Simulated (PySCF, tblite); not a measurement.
# C7H9AlClPS, a complex of two parts: infrared bands, NMR shifts, interaction energy and core binding energies, part 2 of 4

tblite 0.8.0 and PySCF 2.14.0. Atoms count from 0, parts from 1.

### 4 NMR shieldings: PBE0/pcSseg-1

Job settings and geometry (Å):

```
{"job": {"kind": "nmr", "xc": "PBE0", "basis": "pcSseg-1"}, "charge": 0, "multiplicity": 1, "parts": [{"atoms": "0-9", "charge": 0, "multiplicity": 1}, {"atoms": "10-19", "charge": 0, "multiplicity": 1}]}
P      3.456412    -0.406733    -0.047274
C      1.928010    -0.103659    -0.053763
C      0.556365     0.146813    -0.066962
C     -0.447099    -0.873617    -0.112722
C     -1.705741    -0.356574    -0.088184
S     -1.709103     1.359347    -0.035747
C     -0.000592     1.401406    -0.019132
H     -0.220631    -1.924540    -0.058155
H     -2.636233    -0.887685    -0.049829
H      0.515382     2.340866     0.013618
C     -2.593490    -1.553036    -2.989845
Al    -0.696406    -0.939270    -2.871777
C      0.847861    -2.203277    -2.845661
Cl    -0.298154     1.005743    -3.362295
H     -2.809034    -2.418690    -2.358121
H     -2.828336    -1.865146    -4.012395
H     -3.324510    -0.776007    -2.741427
H      1.114159    -2.496398    -3.866188
H      0.646991    -3.132917    -2.307956
H      1.755878    -1.767318    -2.415061
```

Level: GIAO PBE0/pcSseg-1 NMR shielding, non-relativistic, gas phase.

Log:

```text
coarse grid: 19680 points
cycle   1  E = -1713.2458446071  dE =  1.438e+00  |g| = 6.010e-01  |ddm| = 4.557e+00
cycle   2  E = -1713.1634532004  dE =  8.239e-02  |g| = 8.025e-01  |ddm| = 1.376e+00
cycle   3  E = -1713.3065284515  dE = -1.431e-01  |g| = 3.545e-01  |ddm| = 9.965e-01
cycle   4  E = -1713.3424955465  dE = -3.597e-02  |g| = 3.728e-02  |ddm| = 3.558e-01
cycle   5  E = -1713.3427136468  dE = -2.181e-04  |g| = 2.446e-02  |ddm| = 6.827e-02
cycle   6  E = -1713.3428732620  dE = -1.596e-04  |g| = 6.650e-03  |ddm| = 3.574e-02
cycle   7  E = -1713.3428845030  dE = -1.124e-05  |g| = 2.424e-03  |ddm| = 9.484e-03
cycle   8  E = -1713.3428858227  dE = -1.320e-06  |g| = 6.652e-04  |ddm| = 2.777e-03
final grid: 174112 points
cycle   9  E = -1713.4075831031  dE = -2.578e-05  |g| = 1.272e-02  |ddm| = 5.325e-02
cycle  10  E = -1713.4074236810  dE =  1.594e-04  |g| = 2.644e-02  |ddm| = 3.845e-02
cycle  11  E = -1713.4076139671  dE = -1.903e-04  |g| = 6.516e-03  |ddm| = 3.066e-02
cycle  12  E = -1713.4076256765  dE = -1.171e-05  |g| = 7.198e-04  |ddm| = 6.007e-03
cycle  13  E = -1713.4076257929  dE = -1.165e-07  |g| = 2.727e-04  |ddm| = 1.211e-03
cycle  14  E = -1713.4076258119  dE = -1.897e-08  |g| = 8.506e-05  |ddm| = 3.517e-04
cycle  15  E = -1713.4076258136  dE = -1.685e-09  |g| = 2.933e-05  |ddm| = 1.108e-04
cycle  16  E = -1713.4076258138  dE = -2.296e-10  |g| = 6.872e-06  |ddm| = 3.446e-05
converged SCF energy = -1713.4076258138

GIAO shielding tensors (ppm)
atom      isotropic    diamagn.    paramagn.     s11        s22        s33       span
  0 P      276.516     971.917    -695.401     41.148    135.880    652.519    611.370
  1 C       20.107     258.224    -238.117   -140.690   -122.947    323.959    464.649
  2 C       51.931     263.400    -211.470    -13.852     33.784    135.860    149.712
  3 C       54.286     252.288    -198.002    -15.210     32.385    145.683    160.893
  4 C       44.130     262.564    -218.434    -41.831     26.097    148.122    189.953
  5 S      252.858    1057.867    -805.009    130.499    220.430    407.643    277.144
  6 C       33.661     254.590    -220.929    -62.095     18.798    144.280    206.375
  7 H       24.573      36.044     -11.471     23.263     24.769     25.688      2.425
  8 H       24.482      34.580     -10.098     22.465     25.274     25.707      3.242
  9 H       23.659      32.721      -9.062     21.427     24.491     25.058      3.631
 10 C      189.137     250.062     -60.925    183.282    189.412    194.718     11.437
 11 Al     358.602     796.051    -437.449    320.179    338.589    417.038     96.859
 12 C      192.184     251.951     -59.767    188.653    191.100    196.800      8.147
 13 Cl     938.797    1150.042    -211.245    807.000    985.845   1023.547    216.547
 14 H       32.054      30.605       1.449     28.243     30.319     37.600      9.357
 15 H       32.014      25.436       6.579     27.269     28.273     40.501     13.232
 16 H       32.267      30.200       2.067     27.543     31.488     37.769     10.226
 17 H       32.027      26.643       5.384     27.626     28.223     40.232     12.606
 18 H       32.145      31.210       0.935     28.508     29.569     38.358      9.850
 19 H       30.883      32.338      -1.455     24.528     29.637     38.484     13.956

== part 1 alone, relaxed ==
coarse grid: 10544 points
cycle   1  E = -931.1926202923  dE =  1.308e+00  |g| = 3.357e-01  |ddm| = 3.607e+00
cycle   2  E = -931.1068147191  dE =  8.581e-02  |g| = 6.225e-01  |ddm| = 1.066e+00
cycle   3  E = -931.2128942349  dE = -1.061e-01  |g| = 1.894e-01  |ddm| = 7.779e-01
cycle   4  E = -931.2226934003  dE = -9.799e-03  |g| = 4.957e-02  |ddm| = 2.023e-01
cycle   5  E = -931.2233065594  dE = -6.132e-04  |g| = 1.819e-02  |ddm| = 8.046e-02
cycle   6  E = -931.2233907454  dE = -8.419e-05  |g| = 6.336e-03  |ddm| = 2.435e-02
cycle   7  E = -931.2234006139  dE = -9.869e-06  |g| = 1.762e-03  |ddm| = 7.609e-03
final grid: 95832 points
cycle   8  E = -931.2681793126  dE = -3.956e-06  |g| = 1.088e-02  |ddm| = 4.134e-02
cycle   9  E = -931.2680582961  dE =  1.210e-04  |g| = 2.293e-02  |ddm| = 3.417e-02
cycle  10  E = -931.2682033936  dE = -1.451e-04  |g| = 5.293e-03  |ddm| = 2.632e-02
cycle  11  E = -931.2682111745  dE = -7.781e-06  |g| = 3.578e-04  |ddm| = 4.691e-03
cycle  12  E = -931.2682112005  dE = -2.602e-08  |g| = 1.821e-04  |ddm| = 5.992e-04
cycle  13  E = -931.2682112092  dE = -8.625e-09  |g| = 4.479e-05  |ddm| = 2.150e-04
cycle  14  E = -931.2682112097  dE = -5.211e-10  |g| = 1.455e-05  |ddm| = 6.737e-05
converged SCF energy = -931.2682112097

GIAO shielding tensors (ppm)
atom      isotropic    diamagn.    paramagn.     s11        s22        s33       span
  0 P      289.456     970.282    -680.826     51.658    157.446    659.263    607.605
  1 C       18.674     255.577    -236.903   -145.269   -123.442    324.732    470.000
  2 C       53.655     258.997    -205.342     -9.645     37.284    133.326    142.970
  3 C       48.337     247.456    -199.119    -30.944     33.743    142.212    173.157
  4 C       53.908     258.839    -204.931    -31.563     49.249    144.039    175.602
  5 S      275.517    1055.193    -779.676    161.704    264.896    399.952    238.249
  6 C       40.367     252.646    -212.278    -52.264     30.831    142.535    194.798
  7 H       24.281      30.875      -6.594     21.428     24.631     26.784      5.356
  8 H       24.697      30.155      -5.458     21.683     25.004     27.405      5.722
  9 H       24.009      30.967      -6.958     21.479     24.292     26.256      4.777

== part 2 alone, relaxed ==
coarse grid: 9144 points
cycle   1  E = -782.0435407187  dE =  2.277e-02  |g| = 5.043e-01  |ddm| = 2.672e+00
cycle   2  E = -782.0313605989  dE =  1.218e-02  |g| = 5.544e-01  |ddm| = 8.787e-01
cycle   3  E = -782.1114232925  dE = -8.006e-02  |g| = 2.574e-02  |ddm| = 4.610e-01
cycle   4  E = -782.1115569525  dE = -1.337e-04  |g| = 1.669e-02  |ddm| = 4.613e-02
cycle   5  E = -782.1116189676  dE = -6.202e-05  |g| = 1.377e-03  |ddm| = 1.663e-02
cycle   6  E = -782.1116193553  dE = -3.877e-07  |g| = 6.582e-04  |ddm| = 2.307e-03
final grid: 78288 points
cycle   7  E = -782.1326670300  dE = -1.673e-05  |g| = 6.666e-03  |ddm| = 1.306e-02
cycle   8  E = -782.1326637895  dE =  3.241e-06  |g| = 7.355e-03  |ddm| = 1.026e-02
cycle   9  E = -782.1326773460  dE = -1.356e-05  |g| = 5.002e-04  |ddm| = 5.495e-03
cycle  10  E = -782.1326773873  dE = -4.125e-08  |g| = 1.023e-04  |ddm| = 5.241e-04
cycle  11  E = -782.1326773899  dE = -2.571e-09  |g| = 2.437e-05  |ddm| = 1.355e-04
cycle  12  E = -782.1326773900  dE = -1.323e-10  |g| = 4.654e-06  |ddm| = 2.891e-05
converged SCF energy = -782.1326773900

GIAO shielding tensors (ppm)
atom      isotropic    diamagn.    paramagn.     s11        s22        s33       span
  0 C      191.799     252.013     -60.214    187.085    189.058    199.254     12.169
  1 Al     308.874     796.563    -487.689    223.696    324.039    378.887    155.190
  2 C      190.830     251.961     -61.130    183.295    187.892    201.304     18.010
  3 Cl     875.719    1149.501    -273.782    703.961    960.299    962.898    258.937
  4 H       31.829      30.950       0.879     27.321     29.201     38.965     11.644
  5 H       31.707      29.635       2.072     27.488     28.902     38.731     11.243
  6 H       31.697      29.539       2.158     27.305     29.078     38.707     11.402
  7 H       31.718      30.401       1.318     27.728     28.698     38.729     11.001
  8 H       31.704      30.320       1.384     27.760     28.624     38.729     10.969
  9 H       31.629      29.293       2.335     26.716     29.522     38.648     11.932
```

It took 96 s on 1 thread of Arm Neoverse V2, shared host; peak memory 1.4 GiB.

Shifts follow as δ = σ(reference) − σ, with reference shieldings (ppm) from runs at the same level and on the same kind of geometry: $^{1}$H TMS 31.72, $^{13}$C TMS 186.9, $^{31}$P H3PO4 318.4, $^{33}$S CS2 504, $^{27}$Al AlH4- 490.0, $^{35}$Cl HCl 950. The references are single molecules in the gas phase, so shifts against H2O, NH3, PH3, H3PO4 or CFCl3 are not on the usual liquid scales and can be off by tens of ppm. Shifts against hydride references such as AlH4− lie on their own scale.

```tsv
atoms	environment	σ (ppm)	δ (ppm)
C1	carbon bonded to C, P	20.1	166.8
C6	carbon bonded to C, S, H	33.7	153.3
C4	carbon bonded to C, S, H	44.1	142.8
C2	carbon bonded to 3 C	51.9	135.0
C3	carbon bonded to 2 C, H	54.3	132.6
C10	carbon bonded to Al, 3 H	189.1	-2.2
C12	carbon bonded to Al, 3 H	192.2	-5.3
H9	hydrogen on a carbon bonded to C, S	23.66	8.06
H8	hydrogen on a carbon bonded to C, S	24.48	7.23
H7	hydrogen on a carbon bonded to 2 C	24.57	7.14
H19	hydrogen on a carbon bonded to Al	30.88	0.83
H15	hydrogen on a carbon bonded to Al	32.01	-0.30
H17	hydrogen on a carbon bonded to Al	32.03	-0.31
H14	hydrogen on a carbon bonded to Al	32.05	-0.34
H18	hydrogen on a carbon bonded to Al	32.15	-0.43
H16	hydrogen on a carbon bonded to Al	32.27	-0.55
P0	phosphorus bonded to C	276.5	41.9
S5	sulfur bonded to 2 C	253	251
Al11	aluminium bonded to 2 C, Cl	358.6	131.4
Cl13	chlorine bonded to Al	939	11
```

Charges from the same density, by scheme (e):

```tsv
atoms	Mulliken	IAO	Hirshfeld	ESP fit
P0	0.20	0.24	0.06	0.11
C1	-0.17	-0.30	-0.09	-0.36
C2	-0.19	-0.04	-0.02	0.31
C3	-0.14	-0.19	-0.05	-0.24
C4	-0.21	-0.30	-0.05	-0.31
S5	0.31	0.41	0.17	0.14
C6	-0.14	-0.28	-0.05	-0.30
C10	-0.71	-0.80	-0.29	-0.83
Al11	0.99	0.94	0.46	0.86
C12	-0.72	-0.79	-0.28	-0.69
Cl13	-0.38	-0.36	-0.22	-0.36
```

Mayer bond orders: P0–C1 2.73, C1–C2 1.02, C2–C3 1.19, C3–C4 1.53, C4–S5 1.20, S5–C6 1.21, C6–C2 1.51, C10–Al11 0.87, Al11–C12 0.88, Al11–Cl13 1.00.

Ring of atoms C2, C3, C4, S5, C6: NICS(0) -13.8, NICS(1) -11.8, NICS(1)zz -29.1 ppm (means of both faces).

Against the parts alone, each relaxed by itself:

```tsv
atom	σ alone (ppm)	σ in the cluster	shift on binding (ppm)
Cl13	875.72	938.80	-63.08
Al11	308.87	358.60	-49.73
S5	275.52	252.86	+22.66
P0	289.46	276.52	+12.94
C4	53.91	44.13	+9.78
H19	31.63	30.88	+0.75
H16	31.70	32.27	-0.57
H18	31.70	32.15	-0.44
H9	24.01	23.66	+0.35
```

### 5 Counterpoise and decomposition: PBE0-D3(BJ)/def2-SVP

The job, as its differences from that of step 4:

```diff
@@ -1,2 +1,2 @@
-{"job": {"kind": "nmr", "xc": "PBE0", "basis": "pcSseg-1"}, "charge": 0, "multiplicity": 1, "parts": [{"atoms": "0-9", "charge": 0, "multiplicity": 1}, {"atoms": "10-19", "charge": 0, "multiplicity": 1}]}
+{"job": {"kind": "inter", "xc": "PBE0", "basis": "def2-SVP", "disp": "d3bj", "pairs": false}, "charge": 0, "multiplicity": 1, "parts": [{"atoms": "0-9", "charge": 0, "multiplicity": 1}, {"atoms": "10-19", "charge": 0, "multiplicity": 1}]}
 P      3.456412    -0.406733    -0.047274
```

Method: PBE0-D3(BJ)/def2-SVP interaction energy, counterpoise and uncorrected, gas phase.

Log:

```text
part 1, own basis, geometry of the cluster
coarse grid: 10544 points
cycle   1  E = -930.8254120925  dE =  1.237e+00  |g| = 3.101e-01  |ddm| = 3.992e+00
cycle   2  E = -930.7461664881  dE =  7.925e-02  |g| = 5.899e-01  |ddm| = 1.010e+00
cycle   3  E = -930.8454269462  dE = -9.926e-02  |g| = 1.678e-01  |ddm| = 7.792e-01
cycle   4  E = -930.8532624014  dE = -7.835e-03  |g| = 4.631e-02  |ddm| = 2.067e-01
cycle   5  E = -930.8538375382  dE = -5.751e-04  |g| = 1.722e-02  |ddm| = 8.212e-02
cycle   6  E = -930.8539162875  dE = -7.875e-05  |g| = 5.749e-03  |ddm| = 2.445e-02
cycle   7  E = -930.8539249495  dE = -8.662e-06  |g| = 1.146e-03  |ddm| = 7.183e-03
final grid: 95832 points
cycle   8  E = -930.9558929379  dE =  6.019e-07  |g| = 1.083e-02  |ddm| = 3.708e-02
cycle   9  E = -930.9557502354  dE =  1.427e-04  |g| = 2.409e-02  |ddm| = 3.717e-02
cycle  10  E = -930.9559198479  dE = -1.696e-04  |g| = 4.952e-03  |ddm| = 2.858e-02
cycle  11  E = -930.9559268453  dE = -6.997e-06  |g| = 3.200e-04  |ddm| = 4.883e-03
cycle  12  E = -930.9559268704  dE = -2.512e-08  |g| = 1.455e-04  |ddm| = 6.367e-04
cycle  13  E = -930.9559268762  dE = -5.755e-09  |g| = 3.502e-05  |ddm| = 1.819e-04
cycle  14  E = -930.9559268765  dE = -3.140e-10  |g| = 1.147e-05  |ddm| = 5.252e-05
converged SCF energy = -930.9559268765

part 2, own basis, geometry of the cluster
coarse grid: 9144 points
cycle   1  E = -781.7366392689  dE = -1.418e-02  |g| = 4.813e-01  |ddm| = 2.957e+00
cycle   2  E = -781.7267867425  dE =  9.853e-03  |g| = 5.161e-01  |ddm| = 1.045e+00
cycle   3  E = -781.8011037872  dE = -7.432e-02  |g| = 2.812e-02  |ddm| = 5.363e-01
cycle   4  E = -781.8012956842  dE = -1.919e-04  |g| = 1.157e-02  |ddm| = 5.020e-02
cycle   5  E = -781.8013311739  dE = -3.549e-05  |g| = 2.009e-03  |ddm| = 1.598e-02
cycle   6  E = -781.8013323702  dE = -1.196e-06  |g| = 3.613e-04  |ddm| = 2.994e-03
final grid: 78288 points
cycle   7  E = -781.8902472262  dE = -1.164e-05  |g| = 6.253e-03  |ddm| = 1.570e-02
cycle   8  E = -781.8902443122  dE =  2.914e-06  |g| = 7.063e-03  |ddm| = 1.228e-02
cycle   9  E = -781.8902576257  dE = -1.331e-05  |g| = 3.569e-04  |ddm| = 6.540e-03
cycle  10  E = -781.8902576607  dE = -3.493e-08  |g| = 4.052e-05  |ddm| = 5.213e-04
cycle  11  E = -781.8902576610  dE = -3.532e-10  |g| = 2.093e-05  |ddm| = 8.173e-05
converged SCF energy = -781.8902576610

part 1, own basis, relaxed alone
coarse grid: 10544 points
cycle   1  E = -930.8251787467  dE =  1.242e+00  |g| = 3.122e-01  |ddm| = 3.999e+00
cycle   2  E = -930.7455452816  dE =  7.963e-02  |g| = 5.921e-01  |ddm| = 1.014e+00
cycle   3  E = -930.8453731156  dE = -9.983e-02  |g| = 1.693e-01  |ddm| = 7.837e-01
cycle   4  E = -930.8533330386  dE = -7.960e-03  |g| = 4.699e-02  |ddm| = 2.085e-01
cycle   5  E = -930.8539266212  dE = -5.936e-04  |g| = 1.735e-02  |ddm| = 8.306e-02
cycle   6  E = -930.8540063416  dE = -7.972e-05  |g| = 5.869e-03  |ddm| = 2.464e-02
cycle   7  E = -930.8540153930  dE = -9.051e-06  |g| = 1.166e-03  |ddm| = 7.335e-03
final grid: 95832 points
cycle   8  E = -930.9560615559  dE =  1.016e-06  |g| = 1.063e-02  |ddm| = 3.329e-02
cycle   9  E = -930.9559239910  dE =  1.376e-04  |g| = 2.366e-02  |ddm| = 3.648e-02
cycle  10  E = -930.9560875219  dE = -1.635e-04  |g| = 4.860e-03  |ddm| = 2.807e-02
cycle  11  E = -930.9560942729  dE = -6.751e-06  |g| = 3.098e-04  |ddm| = 4.802e-03
cycle  12  E = -930.9560942965  dE = -2.363e-08  |g| = 1.396e-04  |ddm| = 6.160e-04
cycle  13  E = -930.9560943018  dE = -5.238e-09  |g| = 3.543e-05  |ddm| = 1.767e-04
cycle  14  E = -930.9560943021  dE = -3.201e-10  |g| = 1.154e-05  |ddm| = 5.213e-05
converged SCF energy = -930.9560943021

part 2, own basis, relaxed alone
coarse grid: 9144 points
cycle   1  E = -781.7387278093  dE = -8.727e-03  |g| = 4.796e-01  |ddm| = 2.958e+00
cycle   2  E = -781.7301025274  dE =  8.625e-03  |g| = 5.099e-01  |ddm| = 1.032e+00
cycle   3  E = -781.8022510691  dE = -7.215e-02  |g| = 2.780e-02  |ddm| = 5.272e-01
cycle   4  E = -781.8024375816  dE = -1.865e-04  |g| = 1.139e-02  |ddm| = 4.979e-02
cycle   5  E = -781.8024719132  dE = -3.433e-05  |g| = 1.949e-03  |ddm| = 1.577e-02
cycle   6  E = -781.8024730296  dE = -1.116e-06  |g| = 3.566e-04  |ddm| = 2.904e-03
final grid: 78288 points
cycle   7  E = -781.8919326494  dE = -1.102e-05  |g| = 6.236e-03  |ddm| = 1.439e-02
cycle   8  E = -781.8919297375  dE =  2.912e-06  |g| = 7.066e-03  |ddm| = 1.230e-02
cycle   9  E = -781.8919430503  dE = -1.331e-05  |g| = 3.327e-04  |ddm| = 6.496e-03
cycle  10  E = -781.8919430803  dE = -2.998e-08  |g| = 4.056e-05  |ddm| = 4.972e-04
cycle  11  E = -781.8919430807  dE = -3.703e-10  |g| = 1.975e-05  |ddm| = 7.740e-05
converged SCF energy = -781.8919430807

cluster
final grid: 174112 points
cycle   1  E = -1712.8532031594  dE = -1.646e-02  |g| = 9.519e-02  |ddm| = 1.199e+00
cycle   2  E = -1712.8483611035  dE =  4.842e-03  |g| = 1.613e-01  |ddm| = 4.290e-01
cycle   3  E = -1712.8555178133  dE = -7.157e-03  |g| = 4.115e-02  |ddm| = 2.506e-01
cycle   4  E = -1712.8559380685  dE = -4.203e-04  |g| = 1.537e-02  |ddm| = 5.814e-02
cycle   5  E = -1712.8560052929  dE = -6.722e-05  |g| = 4.272e-03  |ddm| = 2.162e-02
cycle   6  E = -1712.8560104236  dE = -5.131e-06  |g| = 1.417e-03  |ddm| = 7.036e-03
cycle   7  E = -1712.8560109318  dE = -5.082e-07  |g| = 4.991e-04  |ddm| = 2.217e-03
cycle   8  E = -1712.8560110005  dE = -6.874e-08  |g| = 9.293e-05  |ddm| = 7.641e-04
cycle   9  E = -1712.8560110029  dE = -2.413e-09  |g| = 3.109e-05  |ddm| = 1.595e-04
cycle  10  E = -1712.8560110032  dE = -2.683e-10  |g| = 1.149e-05  |ddm| = 5.655e-05
converged SCF energy = -1712.8560110032

part 1 in the basis of the cluster
final grid: 174112 points
cycle   1  E = -930.9580154177  dE = -2.082e-03  |g| = 4.549e-03  |ddm| = 3.233e-01
cycle   2  E = -930.9580284564  dE = -1.304e-05  |g| = 2.667e-03  |ddm| = 2.024e-02
cycle   3  E = -930.9580276924  dE =  7.640e-07  |g| = 3.143e-03  |ddm| = 6.370e-03
cycle   4  E = -930.9580304837  dE = -2.791e-06  |g| = 1.071e-03  |ddm| = 4.059e-03
cycle   5  E = -930.9580307907  dE = -3.070e-07  |g| = 3.308e-04  |ddm| = 1.492e-03
cycle   6  E = -930.9580308216  dE = -3.088e-08  |g| = 3.889e-05  |ddm| = 4.298e-04
cycle   7  E = -930.9580308220  dE = -3.620e-10  |g| = 1.759e-05  |ddm| = 8.633e-05
converged SCF energy = -930.9580308220

part 2 in the basis of the cluster
final grid: 174112 points
cycle   1  E = -781.8932470448  dE = -2.988e-03  |g| = 7.051e-03  |ddm| = 4.990e-01
cycle   2  E = -781.8932619929  dE = -1.495e-05  |g| = 5.173e-03  |ddm| = 2.497e-02
cycle   3  E = -781.8932693776  dE = -7.385e-06  |g| = 1.026e-03  |ddm| = 9.875e-03
cycle   4  E = -781.8932696914  dE = -3.138e-07  |g| = 2.694e-04  |ddm| = 1.762e-03
cycle   5  E = -781.8932697112  dE = -1.980e-08  |g| = 5.471e-05  |ddm| = 3.679e-04
cycle   6  E = -781.8932697120  dE = -7.443e-10  |g| = 1.387e-05  |ddm| = 7.059e-05
converged SCF energy = -781.8932697120

Interaction energy (kcal/mol)
  counterpoise       -9.153
  uncorrected       -12.359
  dispersion part    -6.197
  deformation         1.157
  binding            -7.997

Decomposition of the uncorrected value (kcal/mol)
  electrostatic     -11.766
  Pauli              17.696
  orbital           -12.091
  dispersion         -6.197

Charge of each part in the cluster: 0.065 -0.065
```

Wall time 57 s (1 thread of Arm Neoverse V2, shared host); peak memory 0.89 GiB.

Contacts at this geometry (a selection, picked against the atoms' radii; other short pairs can be missing):

```tsv
atoms	distance (Å)	kind (by distance and angle)	angle (°)
C3···Al11	2.77	inside the van der Waals sum	–
```

The decomposition goes in steps from the parts' own densities: electrostatics between them unchanged, then the rise on making their orbitals orthogonal (called Pauli here; it holds the exchange-correlation between the parts too, so it can be small or negative at long range), then orbital relaxation, then the dispersion term. Charges of the parts share the cluster's density out in proportion to the parts' own densities.

The SCF energies in the log hold no dispersion term; the tabulated energies do.

The parts:

```tsv
part	SMILES	deformation (kcal/mol)	HOMO alone (eV)	charge in the cluster (e)
1	P#Cc1ccsc1	0.11	-6.59	0.065
2	[CH3][Al]([CH3])[Cl]	1.05	-7.74	-0.065
```

[end of part 2 of 4]
